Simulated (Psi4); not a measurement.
# AsH3 (arsine) at PBE/cc-pVTZ (sweep point 8)

What is the vertical singlet–triplet gap of AsH3 (arsine) at PBE/cc-pVTZ (sweep point 8)? 

The results are computed with Psi4 1.11.

2 further runs of the same task are left out: 2 for a known fault of the program.

## Step 1: Starting point

AsH3: 4 atoms, total charge 0, spin state singlet. As SMILES, `[AsH3]`. Geometry: relaxed at PBE0-D4/def2-TZVP.

Bond lengths: As1–H2 1.522 Å, As1–H3 1.522 Å, As1–H4 1.522 Å. Angles: H2–As1–H3 92.0°, H2–As1–H4 92.0°, H3–As1–H4 92.0°.

## Step 2: The energy at PBE/cc-pVTZ (sweep point 8)

calc.inp reads:

```
memory 1600 mb

molecule m {
  0 1
  As    -0.215800     0.487600    -0.346000
  H      0.349900     0.630300     1.059400
  H     -1.068000    -0.705500     0.061100
  H      0.933900    -0.412500    -0.774500
  units angstrom
  symmetry c1
}

set {
  basis cc-pVTZ
  puream true
  scf_type pk
  dft_radial_points 99
  dft_spherical_points 590
}

energy_value = energy("pbe")
```

On the command line:

```
psi4 -n 1 calc.inp calc.out
```

calc.out:

```text
[...]
  Running in c1 symmetry.
[...]
  Nuclear repulsion =   35.153177936618192
[...]
  Multiplicity = 1
[...]
  Nalpha       = 18
  Nbeta        = 18
[...]
    Number of basis functions: 85
[...]
   @RKS iter   1: -2236.20531608134888   -1.78087e+00   2.54429e-02 ADIIS/DIIS
[...]
   @RKS iter   8: -2237.35814272874677   -3.60751e-09   5.49363e-08 DIIS
[...]
    Orbital Energies [Eh]
    ---------------------
    Doubly Occupied:
       1A   -424.125387     2A    -53.205140     3A    -47.586949
       4A    -47.586949     5A    -47.585526     6A     -6.732976
       7A     -4.835648     8A     -4.835648     9A     -4.830935
      10A     -1.510516    11A     -1.510516    12A     -1.507067
      13A     -1.507067    14A     -1.505106    15A     -0.581293
      16A     -0.329602    17A     -0.329599    18A     -0.246996
[...]
  @RKS Final Energy: -2237.35814272874677
   => Energetics <=
    Nuclear Repulsion Energy =             35.1531779366181922
    One-Electron Energy =               -3185.7829022976338820
    Two-Electron Energy =                 997.0305767749091501
    DFT Exchange-Correlation Energy =     -83.7589951426404298
    Empirical Dispersion Energy =           0.0000000000000000
    VV10 Nonlocal Energy =                  0.0000000000000000
    Total Energy =                      -2237.3581427287467704
[...]
 Multipole Moments:
 ------------------------------------------------------------------------------------
     Multipole            Electronic (a.u.)      Nuclear  (a.u.)        Total (a.u.)
 ------------------------------------------------------------------------------------
 L = 1.  Multiply by 2.5417464519 to convert [e a0] to [Debye]
 Dipole X            :         -0.8256950            0.8719188            0.0462237
 Dipole Y            :          1.8657108           -1.9702011           -0.1044903
 Dipole Z            :         -1.3238384            1.3979791            0.0741407
 Magnitude           :                                                    0.1362046
[...]
```

It took 11 s on 1 thread of Intel Xeon 6975P-C (Granite Rapids), shared host; peak memory 1.7 GiB.

## Step 3: The triplet at the same level

input.inp reads:

```
memory 1600 mb

molecule system {
  0 3
  As    -0.215800     0.487600    -0.346000
  H      0.349900     0.630300     1.059400
  H     -1.068000    -0.705500     0.061100
  H      0.933900    -0.412500    -0.774500
  symmetry c1
}

set {
  basis cc-pVTZ
  reference uks
  puream true
  scf_type pk
  dft_radial_points 99
  dft_spherical_points 590
  maxiter 150
}

energy('pbe')
print_variables()
```

On the command line:

```
psi4 -i input.inp -o input.out -n 1
```

input.out:

```text
[...]
  Running in c1 symmetry.
[...]
  Nuclear repulsion =   35.153177936618192
[...]
  Multiplicity = 3
[...]
  Nalpha       = 19
  Nbeta        = 17
[...]
    Number of basis functions: 85
[...]
   @UKS iter   1: -2236.10894802816802   -1.68450e+00   2.45065e-02 ADIIS/DIIS
[...]
   @UKS iter  14: -2237.14242509243923   -2.55868e-07   6.14887e-07 DIIS
[...]
   @S^2 Observed:                2.004344868E+00
[...]
    Orbital Energies [Eh]
    ---------------------
    Alpha Occupied:
       1A   -424.173847     2A    -53.250998     3A    -47.634671
       4A    -47.632754     5A    -47.630935     6A     -6.781611
       7A     -4.888472     8A     -4.883168     9A     -4.877118
      10A     -1.562067    11A     -1.561612    12A     -1.557636
      13A     -1.552589    14A     -1.551907    15A     -0.620803
      16A     -0.358541    17A     -0.354508    18A     -0.316130
      19A     -0.052567
    Alpha Virtual:
      20A     -0.045020    21A     -0.013422    22A      0.138527
      23A      0.139034    24A      0.144075    25A      0.171046
[...]
  @UKS Final Energy: -2237.14242509243923
   => Energetics <=
    Nuclear Repulsion Energy =             35.1531779366181922
    One-Electron Energy =               -3184.0714161848773074
    Two-Electron Energy =                 995.5282697680652291
    DFT Exchange-Correlation Energy =     -83.7524566122454956
    Empirical Dispersion Energy =           0.0000000000000000
    VV10 Nonlocal Energy =                  0.0000000000000000
    Total Energy =                      -2237.1424250924392254
[...]
 Multipole Moments:
 ------------------------------------------------------------------------------------
     Multipole            Electronic (a.u.)      Nuclear  (a.u.)        Total (a.u.)
 ------------------------------------------------------------------------------------
 L = 1.  Multiply by 2.5417464519 to convert [e a0] to [Debye]
 Dipole X            :         -0.9127787            0.8719188           -0.0408599
 Dipole Y            :          1.9713678           -1.9702011            0.0011667
 Dipole Z            :         -1.4116440            1.3979791           -0.0136649
 Magnitude           :                                                    0.0431001
[...]
```

It took 17 s on 1 thread of Intel Xeon 6975P-C (Granite Rapids), shared host; peak memory 1.7 GiB.

## Step 4: Outcome

At PBE/cc-pVTZ (sweep point 8):

| quantity | value |
| --- | --- |
| singlet: total energy | -2237.35814 Eh |
| singlet: dipole moment | 0.35 D |
| singlet: HOMO energy | -6.72 eV |
| singlet: LUMO energy | -0.28 eV |
| singlet: HOMO–LUMO gap | 6.44 eV |
| triplet: total energy | -2237.14243 Eh |
| triplet: dipole moment | 0.11 D |
| triplet: HOMO energy (highest over α and β) | -1.43 eV |
| triplet: ⟨S²⟩ | 2.004 |
| vertical energy of the triplet above the singlet | 5.870 eV |

In words: At this shape the triplet lies 5.87 eV (566 kJ/mol) above the singlet.
